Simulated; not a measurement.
# Ta2TiSi3: from a guess to a relaxed structure, part 2 of 2

Aim: relax a trial structure of Ta2TiSi3 and see where it ends.

DFT PBE, scalar-relativistic, plane waves, PAW. The steps go on from the part before.

## (4) Spin check on a coarse mesh

input.yaml

```yaml
crystal:
  lattice:
    - [4.3265097622, 0.0, 0.0]
    - [-2.1632548811, 3.7468673638, 0.0]
    - [0.0, 0.0, 9.3421927426]
  atoms:
    - { symbol: Ti, position: [0.0, 0.0, 0.5], spin: 1.0 }
    - { symbol: Ta, position: [0.0, 0.0, 0.7378585581] }
    - { symbol: Ta, position: [0.0, 0.0, 0.2621414419] }
    - { symbol: Si, position: [0.0, 0.0, 0.0] }
    - { symbol: Si, position: [0.3333333333, 0.6666666667, 0.5] }
    - { symbol: Si, position: [0.6666666667, 0.3333333333, 0.5] }
basis:
  ecutwfc: 420
kpoints:
  mp_grid: { grid: [6, 6, 2] }
hamiltonian:
  xc: pbe
scf:
  occupations: { method: gaussian, width: 0.1 }
  lower_state_search: "off"
output:
  forces: true
  stress: true
  eigenvalues: true
  populations: true
magnetization:
  spin_polarized: true
```

Launch:

```sh
$ dft run input.yaml --threads 1 --pin off --max-ram 2560MiB --backend cpu --events-out ev --progress --plain --runs-dir out
```

Standard output (excerpt; [...] marks lines left out):

```text
[...]
SCF converged after 17 iterations
Magnetization: -0.0000 μB (25.0000 up, 25.0000 down)
Absolute magnetization: 0.0000 μB (∫|ρ↑−ρ↓|, with the PAW one-centre terms)
Spin contamination: 0.0000 ħ² per cell (⟨S²⟩ above its minimum at these occupations)
Per-site moments (μB) at R_I (Å): [(7.629658151111041e-7, 0.9166247042894371), (7.83790461399572e-7, 0.9166247042894371), (7.837904614006343e-7, 0.9166247042894373), (-1.7595027074633503e-6, 1.010202548871813), (-3.1375945410618154e-6, 1.0303885250431533), (-3.1375945410618146e-6, [...]
Free energy (F): -24261.513965 eV
[...]
E sigma→0 (E₀):  -24261.501835 eV
Entropy (-TS):   -0.024261 eV (-4.044 meV/atom)
Fermi energy:    7.552541 eV
[...]
--- Forces (eV/Å), atoms counted from 1 ---
  atom   1  Ti     0.00000000     0.00000000     0.00000000
  atom   2  Ta     0.00000000     0.00000000     0.06671656
  atom   3  Ta     0.00000000     0.00000000    -0.06671656
  atom   4  Si     0.00000000    -0.00000000     0.00000000
  atom   5  Si    -0.00000000    -0.00000000     0.00000000
  atom   6  Si     0.00000000     0.00000000     0.00000000
[...]
--- Stress (GPa, compression-positive) ---
       -0.393180      -0.000000       0.000000
       -0.000000      -0.393180       0.000000
        0.000000       0.000000       3.076043
  P = ⅓ Tr σ = 0.7632 GPa (7.632 kbar)
--- Band table (eV; the first three rows and the last of 28) ---
[...]
--- Löwdin populations: 6 sites ---
  site symbol       q [e]    m [muB]
     0     Ti     11.9903     0.0000
     1     Ta     12.6508     0.0000
     2     Ta     12.6508     0.0000
     3     Si      4.1385    -0.0000
     4     Si      4.0718    -0.0000
     5     Si      4.0718    -0.0000
  spilling = 0.008523 (of n_electrons = 50.000000)
```

Run time: 18 s. Hardware: 1 thread of Arm Neoverse V1, shared host; peak memory 0.46 GiB.

By site:

| atom | Löwdin electrons |
| --- | --- |
| Ti1 | 11.99 |
| Ta2 | 12.65 |
| Ta3 | 12.65 |
| Si4 | 4.14 |
| Si5 | 4.07 |
| Si6 | 4.07 |

The Löwdin counts miss 0.43 of the 50 electrons, which the atomic orbitals do not span, so they are no charges.

The same cell is solved with trial moments on Ti. The largest site moment that stays is 0.00 μB and the cell's total 0.00 μB. The workflow keeps spin only above 0.25 μB on a site, so the next run goes without spin.

## (5) Final relaxation

The end of the coarse run is made exact in the group found at a tolerance of 0.06 Å and reduced to its primitive cell.

Changes to input.yaml since step 4:

```diff
@@ -6,3 +6,3 @@
   atoms:
-    - { symbol: Ti, position: [0.0, 0.0, 0.5], spin: 1.0 }
+    - { symbol: Ti, position: [0.0, 0.0, 0.5] }
     - { symbol: Ta, position: [0.0, 0.0, 0.7378585581] }
@@ -15,3 +15,3 @@
 kpoints:
-  mp_grid: { grid: [6, 6, 2] }
+  mp_grid: { grid: [12, 12, 4] }
 hamiltonian:
@@ -20,3 +20,2 @@
   occupations: { method: gaussian, width: 0.1 }
-  lower_state_search: "off"
 output:
@@ -25,4 +24,6 @@
   eigenvalues: true
-  populations: true
-magnetization:
-  spin_polarized: true
+relax:
+  adjacent_minimum: "off"
+  f_tol: 0.01
+  max_steps: 80
+  cell: { stress_tol: 0.05 }
```

Launch:

```sh
$ dft run input.yaml --threads 1 --pin off --max-ram 2560MiB --backend cpu --events-out ev --progress --plain --runs-dir out
```

Standard output:

```text
Warning: RAYON_NUM_THREADS=1 ignored (pool sized by the plan → 1); use --threads N
[... 10 set-up lines as earlier in the session ...]
Crystal: 6 atoms, lattice volume = 151.445 Å³
Basis set: ecut = 420 eV, 3001 PW (Γ), exchange–correlation on 60×60×128 points (8 copies of the dense FFT grid, shifted against one another)
Bands: 31, of which v1, the nominal top of the filled ones, is band 25 counted from 1 (24 counted from 0)
[... 1 set-up line as earlier in the session ...]
Space group: P6/mmm (ITA 191), of the structure as read, at distance tolerance 5.3e-5 Å
k-points: 57 of 576
[... 10 set-up lines as earlier in the session ...]
SCF iter   1: F=—  HF=-24261.408759 eV  |F-HF|=—  |Δ(HF+E_count)|=         —  Δρ=9.31e-3  dr2=2.06e-1  ethr=1.77e-3  ⟨swp⟩=5.9  Hψ=7625  notcnv=0
preconditioner: auto → Kerker (q_TF=auto, 2.268 Å⁻¹)  [metal: Δε(μ)=0.028 eV  Ē_g=4.236 eV  σ=0.100 eV  W_gap=0.15  n_scr=36 (ndim 8)  ℏωp=15.4 eV  f_vac=0.003  D(μ)=5.48/eV (n_scr^D=36)]
SCF iter   2: F=—  HF=-24261.378727 eV  |F-HF|=—  |Δ(HF+E_count)|=   3.00e-2  Δρ=5.36e-3  dr2=6.79e-2  ethr=4.13e-4  ⟨swp⟩=1.3  Hψ=2241  notcnv=0  defer=4
SCF iter   3: F=—  HF=-24261.364068 eV  |F-HF|=—  |Δ(HF+E_count)|=   1.47e-2  Δρ=8.45e-4  dr2=6.45e-3  ethr=1.36e-4  ⟨swp⟩=2.0  Hψ=2374  notcnv=0  defer=5
SCF iter   4: F=—  HF=-24261.363612 eV  |F-HF|=—  |Δ(HF+E_count)|=   4.56e-4  Δρ=4.34e-4  dr2=8.86e-4  ethr=1.29e-5  ⟨swp⟩=1.6  Hψ=1825  notcnv=0  defer=4
SCF iter   5: F=—  HF=-24261.363502 eV  |F-HF|=—  |Δ(HF+E_count)|=   1.10e-4  Δρ=1.35e-4  dr2=6.28e-5  ethr=1.77e-6  ⟨swp⟩=2.0  Hψ=2404  notcnv=0  defer=4
SCF iter   6: F=—  HF=-24261.363568 eV  |F-HF|=—  |Δ(HF+E_count)|=   6.58e-5  Δρ=5.03e-5  dr2=8.72e-6  ethr=1.26e-7  ⟨swp⟩=2.0  Hψ=2408  notcnv=0  defer=11
SCF iter   7: F=—  HF=-24261.363572 eV  |F-HF|=—  |Δ(HF+E_count)|=   3.72e-6  Δρ=1.56e-5  dr2=1.07e-6  ethr=1.74e-8  ⟨swp⟩=2.0  Hψ=2425  notcnv=0  defer=10
SCF iter   8: F=—  HF=-24261.363572 eV  |F-HF|=—  |Δ(HF+E_count)|=   3.63e-7  Δρ=5.55e-6  dr2=1.43e-7  ethr=2.13e-9  ⟨swp⟩=2.0  Hψ=2420  notcnv=0  defer=10
SCF iter   9: F=-24261.363572 eV  HF=-24261.363572 eV  |F-HF|=3.50e-8  |Δ(HF+E_count)|=   3.68e-8  Δρ=3.58e-6  dr2=4.83e-8  ethr=2.00e-10  ⟨swp⟩=7.2  Hψ=6557  notcnv=0
SCF 1 converged in 9 iterations: F = -24261.363572 eV  dr2 = 4.83e-8
relax step   1: F+E_penalty+E_count = -24261.36357189 eV  Δ(F+E_penalty+E_count) = +0.000e0 eV  max|allowed force component| = 5.816e-2 eV/Å  Δτ_max = 0.0000 Å  P = -0.175 GPa  Ω = 151.445 Å³  (9 SCF iters, dr2 threshold 1.00e-7 eV, accepted)
Crystal: 6 atoms, lattice volume = 150.871 Å³
Basis set: ecut = 420 eV, 2965 PW (Γ), exchange–correlation on 60×60×128 points (8 copies of the dense FFT grid, shifted against one another)
[... 2 set-up lines as earlier in the session ...]
iter 1 solved again at ethr=9.87e-6 eV; its pass at ethr=3.10e-3 eV (dr2=4.93e-3 eV) is discarded
SCF iter   1: F=—  HF=-24261.368467 eV  |F-HF|=—  |Δ(HF+E_count)|=         —  Δρ=8.50e-4  dr2=5.15e-3  ethr=9.87e-6  ⟨swp⟩=2.1  Hψ=8730  notcnv=0
preconditioner: auto → Kerker (q_TF=auto, 2.270 Å⁻¹)  [metal: Δε(μ)=0.035 eV  Ē_g=4.268 eV  σ=0.100 eV  W_gap=0.20  n_scr=36 (ndim 8)  ℏωp=15.4 eV  f_vac=0.000  D(μ)=5.83/eV (n_scr^D=48)]
SCF iter   2: F=—  HF=-24261.368115 eV  |F-HF|=—  |Δ(HF+E_count)|=   3.53e-4  Δρ=3.40e-4  dr2=8.06e-4  ethr=9.87e-6  ⟨swp⟩=1.3  Hψ=1790  notcnv=0
SCF iter   3: F=—  HF=-24261.368039 eV  |F-HF|=—  |Δ(HF+E_count)|=   7.58e-5  Δρ=8.33e-5  dr2=3.27e-5  ethr=1.61e-6  ⟨swp⟩=1.4  Hψ=1798  notcnv=0
SCF iter   4: F=—  HF=-24261.368084 eV  |F-HF|=—  |Δ(HF+E_count)|=   4.52e-5  Δρ=2.55e-5  dr2=1.68e-6  ethr=6.53e-8  ⟨swp⟩=2.0  Hψ=2159  notcnv=0
iter 5 did not close the SCF: its close was put off for the readings that it lacked (scf_convergence_deferred on its scf_iter line)
SCF iter   5: F=-24261.368084 eV  HF=-24261.368084 eV  |F-HF|=2.85e-8  |Δ(HF+E_count)|=   1.39e-7  Δρ=7.23e-6  dr2=1.57e-7  ethr=3.35e-9  ⟨swp⟩=2.0  Hψ=2453  notcnv=0
SCF iter   6: F=-24261.368084 eV  HF=-24261.368084 eV  |F-HF|=3.53e-10  |Δ(HF+E_count)|=   1.29e-8  Δρ=2.91e-6  dr2=2.29e-8  ethr=3.15e-10  ⟨swp⟩=2.9  Hψ=6794  notcnv=0
SCF 2 converged in 6 iterations: F = -24261.368084 eV  dr2 = 2.29e-8
relax step   2: F+E_penalty+E_count = -24261.36808396 eV  Δ(F+E_penalty+E_count) = -4.512e-3 eV  max|allowed force component| = 6.614e-2 eV/Å  Δτ_max = 0.0003 Å  P = -0.055 GPa  Ω = 150.871 Å³  energy of the carried Pulay correction = +8.900e-5 eV  (6 SCF iters, dr2 threshold 6.00e-7 eV, accepted)
Crystal: 6 atoms, lattice volume = 150.535 Å³
iter 1 solved again at ethr=9.66e-6 eV; its pass at ethr=3.10e-3 eV (dr2=4.83e-3 eV) is discarded
SCF iter   1: F=—  HF=-24261.369838 eV  |F-HF|=—  |Δ(HF+E_count)|=         —  Δρ=1.12e-3  dr2=5.18e-3  ethr=9.66e-6  ⟨swp⟩=2.1  Hψ=8665  notcnv=0
preconditioner: auto → Kerker (q_TF=auto, 2.270 Å⁻¹)  [metal: Δε(μ)=0.009 eV  Ē_g=4.258 eV  σ=0.100 eV  W_gap=0.05  n_scr=36 (ndim 8)  ℏωp=15.4 eV  f_vac=0.000  D(μ)=5.79/eV (n_scr^D=48)]
SCF iter   2: F=—  HF=-24261.369400 eV  |F-HF|=—  |Δ(HF+E_count)|=   4.38e-4  Δρ=4.04e-4  dr2=7.15e-4  ethr=9.66e-6  ⟨swp⟩=1.6  Hψ=1829  notcnv=0
SCF iter   3: F=—  HF=-24261.369313 eV  |F-HF|=—  |Δ(HF+E_count)|=   8.65e-5  Δρ=1.15e-4  dr2=5.69e-5  ethr=1.43e-6  ⟨swp⟩=1.6  Hψ=1814  notcnv=0
SCF iter   4: F=—  HF=-24261.369372 eV  |F-HF|=—  |Δ(HF+E_count)|=   5.83e-5  Δρ=3.84e-5  dr2=3.57e-6  ethr=1.14e-7  ⟨swp⟩=2.1  Hψ=2188  notcnv=0
SCF iter   5: F=—  HF=-24261.369372 eV  |F-HF|=—  |Δ(HF+E_count)|=   1.30e-7  Δρ=1.02e-5  dr2=5.30e-7  ethr=7.13e-9  ⟨swp⟩=2.0  Hψ=2442  notcnv=0
SCF iter   6: F=-24261.369372 eV  HF=-24261.369372 eV  |F-HF|=5.49e-8  |Δ(HF+E_count)|=   7.55e-8  Δρ=5.15e-6  dr2=1.16e-7  ethr=6.47e-10  ⟨swp⟩=5.5  Hψ=7094  notcnv=0
SCF 3 converged in 6 iterations: F = -24261.369372 eV  dr2 = 1.16e-7
relax step   3: F+E_penalty+E_count = -24261.36937195 eV  Δ(F+E_penalty+E_count) = -1.288e-3 eV  max|allowed force component| = 1.714e-2 eV/Å  Δτ_max = 0.0056 Å  P = -0.002 GPa  Ω = 150.535 Å³  energy of the carried Pulay correction = +1.413e-4 eV  (6 SCF iters, dr2 threshold 3.23e-7 eV, accepted)
Crystal: 6 atoms, lattice volume = 150.512 Å³
iter 1 solved again at ethr=1.08e-6 eV; its pass at ethr=3.10e-3 eV (dr2=5.41e-4 eV) is discarded
SCF iter   1: F=—  HF=-24261.369371 eV  |F-HF|=—  |Δ(HF+E_count)|=         —  Δρ=2.67e-4  dr2=5.41e-4  ethr=1.08e-6  ⟨swp⟩=1.0  Hψ=7110  notcnv=0
preconditioner: auto → Kerker (q_TF=auto, 2.271 Å⁻¹)  [metal: Δε(μ)=0.006 eV  Ē_g=4.256 eV  σ=0.100 eV  W_gap=0.03  n_scr=36 (ndim 8)  ℏωp=15.4 eV  f_vac=0.000  D(μ)=5.84/eV (n_scr^D=48)]
SCF iter   2: F=—  HF=-24261.369347 eV  |F-HF|=—  |Δ(HF+E_count)|=   2.41e-5  Δρ=9.62e-5  dr2=8.96e-5  ethr=1.08e-6  ⟨swp⟩=1.0  Hψ=1767  notcnv=0
SCF iter   3: F=—  HF=-24261.369399 eV  |F-HF|=—  |Δ(HF+E_count)|=   5.15e-5  Δρ=1.80e-5  dr2=2.07e-6  ethr=1.79e-7  ⟨swp⟩=1.5  Hψ=1821  notcnv=0
SCF iter   4: F=—  HF=-24261.369397 eV  |F-HF|=—  |Δ(HF+E_count)|=   1.20e-6  Δρ=5.88e-6  dr2=9.27e-8  ethr=4.15e-9  ⟨swp⟩=2.0  Hψ=2192  notcnv=0
iter 5 did not close the SCF: its close was put off for the readings that it lacked (scf_convergence_deferred on its scf_iter line)
SCF iter   5: F=-24261.369397 eV  HF=-24261.369397 eV  |F-HF|=1.12e-8  |Δ(HF+E_count)|=   3.45e-9  Δρ=2.03e-6  dr2=1.62e-8  ethr=1.85e-10  ⟨swp⟩=2.0  Hψ=2435  notcnv=0
SCF iter   6: F=-24261.369397 eV  HF=-24261.369397 eV  |F-HF|=3.24e-10  |Δ(HF+E_count)|=  4.00e-11  Δρ=6.05e-7  dr2=1.60e-9  ethr=3.24e-11  ⟨swp⟩=3.0  Hψ=5951  notcnv=0
SCF 4 converged in 6 iterations: F = -24261.369397 eV  dr2 = 1.60e-9
relax step   4: F+E_penalty+E_count = -24261.36939742 eV  Δ(F+E_penalty+E_count) = -2.547e-5 eV  max|allowed force component| = 2.384e-3 eV/Å  Δτ_max = 0.0011 Å  P = +0.002 GPa  Ω = 150.512 Å³  energy of the carried Pulay correction = +1.450e-4 eV  (6 SCF iters, dr2 threshold 1.84e-8 eV, accepted)
Initial wavefunctions: pseudopotential atomic-orbital guess (no wavefunctions were taken with the density)
iter 1 solved again at ethr=2.72e-6 eV; its pass at ethr=3.10e-3 eV (dr2=1.36e-3 eV) is discarded
SCF iter   1: F=—  HF=-24261.369165 eV  |F-HF|=—  |Δ(HF+E_count)|=         —  Δρ=4.65e-5  dr2=1.13e-7  ethr=2.72e-6  ⟨swp⟩=3.1  Hψ=11944  notcnv=0
eigensolver tolerance schedule: the retry pair's looser diagonalisation over-reported the residual by 11987.54 of it (diagonalisation noise at an unbounded share of the residual, at the tolerance the schedule requests for it); recorded, not acted on — ethr = c·dr2/N_el stays at c = 1.0e-1
preconditioner: auto → Kerker (q_TF=auto, 2.271 Å⁻¹)  [metal: Δε(μ)=0.005 eV  Ē_g=4.258 eV  σ=0.100 eV  W_gap=0.03  n_scr=36 (ndim 8)  ℏωp=15.4 eV  f_vac=0.000  D(μ)=5.84/eV (n_scr^D=48)]
SCF iter   2: F=—  HF=-24261.369260 eV  |F-HF|=—  |Δ(HF+E_count)|=   9.56e-5  Δρ=2.36e-5  dr2=3.33e-8  ethr=2.27e-10  ⟨swp⟩=3.8  Hψ=4342  notcnv=0
SCF iter   3: F=—  HF=-24261.369270 eV  |F-HF|=—  |Δ(HF+E_count)|=   9.80e-6  Δρ=8.06e-6  dr2=3.15e-9  ethr=6.66e-11  ⟨swp⟩=1.9  Hψ=2100  notcnv=0
SCF iter   4: F=—  HF=-24261.369272 eV  |F-HF|=—  |Δ(HF+E_count)|=   1.29e-6  Δρ=2.65e-7  dr2=2.60e-10  ethr=6.31e-12  ⟨swp⟩=2.2  Hψ=2437  notcnv=0
SCF iter   5: F=—  HF=-24261.369272 eV  |F-HF|=—  |Δ(HF+E_count)|=  2.15e-10  Δρ=1.40e-7  dr2=7.84e-11  ethr=1.00e-12  ⟨swp⟩=1.1  Hψ=1774  notcnv=0
SCF iter   6: F=-24261.369272 eV  HF=-24261.369272 eV  |F-HF|=3.64e-12  |Δ(HF+E_count)|=  4.00e-11  Δρ=5.25e-8  dr2=1.21e-11  ethr=1.00e-12  ⟨swp⟩=4.5  Hψ=5720  notcnv=0
SCF 5 converged in 6 iterations: F = -24261.369272 eV  dr2 = 1.21e-11
relax step   5: F+E_penalty+E_count = -24261.36927156 eV  Δ(F+E_penalty+E_count) = +1.259e-4 eV  max|allowed force component| = 2.405e-3 eV/Å  Δτ_max = 0.0000 Å  P = +0.000 GPa  Ω = 150.512 Å³  stress off target by 3.83e-3 GPa  SCF on the basis re-selected at this cell (its energy is not comparable with the rows above)  (6 SCF iters)
basis re-selected at this cell: Δ(F+E_penalty+E_count) = +1.259e-4 eV, ΔP = -0.001 GPa vs the last step (what re-selecting the basis moved, of the pressure what is left beyond the Pulay correction that the steps carried, after the strain that the cell walked since its last selection, with what the two solves' SCF thresholds leave and, on support functions, any second-order correction that the steps lacked; it is no measure of the basis error at this ecutwfc). This SCF's stress stands 3.83e-3 GPa from its target on what of the cell is left free (relax.cell.stress_tol is 5.00e-2 GPa) and its largest allowed force component is 2.40e-3 eV/Å (relax.f_tol is 1.00e-2 eV/Å): within both
SCF converged after 6 iterations
Free energy (F): -24261.369272 eV
Harris-Foulkes:  -24261.369272 eV  (|F-HF|=3.64e-12)
Internal energy: -24261.340085 eV  (E = F + TS)
E sigma→0 (E₀):  -24261.354678 eV
Entropy (-TS):   -0.029186 eV (-4.864 meV/atom)
Fermi energy:    7.700826 eV
--- Per-component energies (eV) ---
  E_band       = -700.399921
  E_kinetic    = 1126.754091
  E_local      = -5001.824773  (includes V_loc(G=0)·N_el)
  E_nonlocal   = 118.659747
  E_hartree    = 2063.070944
  E_xc         = -694.494090
  E_vxc        = -662.951367  (∫ρ·V_xc dr)
  E_paw        = -19380.595969  (= ΣΔE_a)
  E_vpaw       = -407.179803  (= ΣTr[D̂ρ^β])
  E_aug_tail   = 0.000455  (compensation charges beyond the density's cutoff)
  E_ewald      = -2492.910490
  E_smearing   = -0.029186  (= −TS)
  E_closure    = 0.000000  (closes the sum)
  Σ components = -24261.369272   (vs F -24261.369272, Δ=0.00e0)
--- Forces (eV/Å), atoms counted from 1 ---
  atom   1  Ti     0.00000000    -0.00000000     0.00000000
  atom   2  Ta    -0.00000000    -0.00000000     0.00240489
  atom   3  Ta     0.00000000     0.00000000    -0.00240489
  atom   4  Si    -0.00000000    -0.00000000     0.00000000
  atom   5  Si     0.00000000     0.00000000     0.00000000
  atom   6  Si     0.00000000    -0.00000000    -0.00000000
  max |Σ_I F_I| component: 1.48e-16 eV/Å
--- Stress (GPa, compression-positive) ---
        0.002535       0.000000      -0.000000
       -0.000000       0.002535      -0.000000
       -0.000000      -0.000000      -0.003835
  P = ⅓ Tr σ = 0.0004 GPa (0.004 kbar)
--- Band table (eV; the first three rows and the last of 57) ---
  k-point 0: bands = ["-60.8637", "-60.8623", "-47.7127", "-27.7910", "-27.4314", "-27.4314", "-27.4218", "-27.4218", "-27.2490", "-24.0517", "-24.0517", "-23.9059", "-3.5140", "0.1233", "2.5841", "3.4433", "3.4433", "5.4377", "5.8944", "6.0099", "6.1590", "6.1590", "6.7213", "6.7784", "6.7784", "7.7823", "7.7823", "8.1662", "8.4170", "8.4170", "9.0169"]
  k-point 1: bands = ["-60.8637", "-60.8623", "-47.7127", "-27.7921", "-27.4313", "-27.4313", "-27.4218", "-27.4218", "-27.2475", "-24.0517", "-24.0517", "-23.9063", "-3.5116", "0.1223", "2.7528", "3.4434", "3.4434", "4.5986", "5.9860", "6.0099", "6.0673", "6.0673", "6.9380", "6.9380", "7.6811", "7.7665", "7.7665", "8.1361", "8.4385", "8.4385", "9.0086"]
  k-point 2: bands = ["-60.8636", "-60.8623", "-47.7127", "-27.7932", "-27.4313", "-27.4313", "-27.4218", "-27.4218", "-27.2461", "-24.0517", "-24.0517", "-23.9067", "-3.5092", "0.1213", "3.0332", "3.4436", "3.4436", "3.9633", "5.9994", "5.9994", "6.0100", "6.0331", "7.0807", "7.0807", "7.7516", "7.7516", "7.9262", "8.4591", "8.4591", "8.7581", "8.9974"]
  k-point 56: bands = ["-60.8635", "-60.8622", "-47.7118", "-27.7914", "-27.4391", "-27.4391", "-27.4293", "-27.4293", "-27.2447", "-24.0665", "-24.0665", "-23.9058", "-0.7560", "-0.7560", "0.8595", "2.2220", "4.2982", "4.2982", "4.5705", "6.0324", "6.0324", "6.9232", "6.9232", "7.8548", "8.3814", "8.3814", "8.5041", "8.5041", "8.5135", "8.5135", "8.5918"]
--- Relaxed structure (4 steps of the walk, 4 accepted, 1 SCFs on fresh bases) ---
  F+E_penalty+E_count = -24261.36927156 eV   max|allowed force component| = 2.405e-3 eV/Å   (the final SCF, on the basis selected at the relaxed cell)
  cell:  # Å, volume = 150.5119 Å³
    - [4.302222073667352, 0.0, 0.0]
    - [-2.151111036833676, 3.725833608518093, 0.0]
    - [0.0, 0.0, 9.38976101191392]
  atoms:
    - { symbol: Ti, position: [-8.814970038943593e-35, -7.139037603481869e-37, 0.49999999999999994] }
    - { symbol: Ta, position: [1.031792013411446e-34, 3.5695188017407855e-36, 0.7383687549310338] }
    - { symbol: Ta, position: [3.1956340468135987e-34, 2.4344118227872286e-34, 0.2616312450689659] }
    - { symbol: Si, position: [-4.1842093963234286e-35, -1.677673836818179e-34, 3.868478569424744e-21] }
    - { symbol: Si, position: [0.3333333333333333, 0.6666666666666667, 0.49999999999999994] }
    - { symbol: Si, position: [0.6666666666666667, 0.33333333333333326, 0.49999999999999994] }
```

Run time: 83 s. Hardware: 1 thread of Arm Neoverse V1, shared host; peak memory 0.54 GiB.

Relaxation path:

```
step  E - E(step 1) (eV/cell)  largest force component (eV/Å)  pressure (GPa)  volume (Å³)
   1                   0.0000                          0.0582           -0.17       151.44
   2                  -0.0045                          0.0661           -0.05       150.87
   3                  -0.0058                          0.0171            0.00       150.54
   4                  -0.0058                          0.0024            0.00       150.51
   5                  -0.0057                          0.0024            0.00       150.51
```

Step 1 is the start. Step 5 repeats the geometry before it on a plane-wave basis chosen anew for that cell, so its energy need not be comparable with the rows above.

|  | before | after | change |
| --- | --- | --- | --- |
| a (Å) | 4.327 | 4.302 | -0.6 % |
| b (Å) | 4.327 | 4.302 | -0.6 % |
| c (Å) | 9.342 | 9.390 | +0.5 % |
| volume (Å³/atom) | 25.24 | 25.09 | -0.6 % |
| shortest distance (Å) | 2.222 | 2.238 | +0.7 % |
| space group (0.01 Å) | P6/mmm | P6/mmm | same |

Forces and stress were held to the start's 24 operations: a distortion of lower symmetry was not tested.

## (6) Summary of results

This closing draws on all 2 parts. Changes of volume or cell count from the first structure of part 1.

```
                              quantity                                                                       value
symmetry at the end (tolerance 0.05 Å)                                                space group P6/mmm (No. 191)
                     conventional cell  a = 4.302 Å, b = 4.302 Å, c = 9.390 Å, α = 90.00°, β = 90.00°, γ = 120.00°
                                volume                                                               25.09 Å³/atom
              energy over the elements                                                               +1.71 eV/atom
                       gap on the mesh                                                                none (metal)
```

In words: The space group P6/mmm (No. 191) is kept, and the volume per atom grows by 38.2 % from the first guess. The formation energy is positive, so the separate elements lie lower. No finished test with a distortion of lower symmetry is shown, so the end may be a saddle point. The runs treat Ta without spin-orbit coupling. Where forces pass 15 eV/Å atoms stand far too close, the PAW spheres overlap strongly and those numbers are rough. Other magnetic orders were not searched.
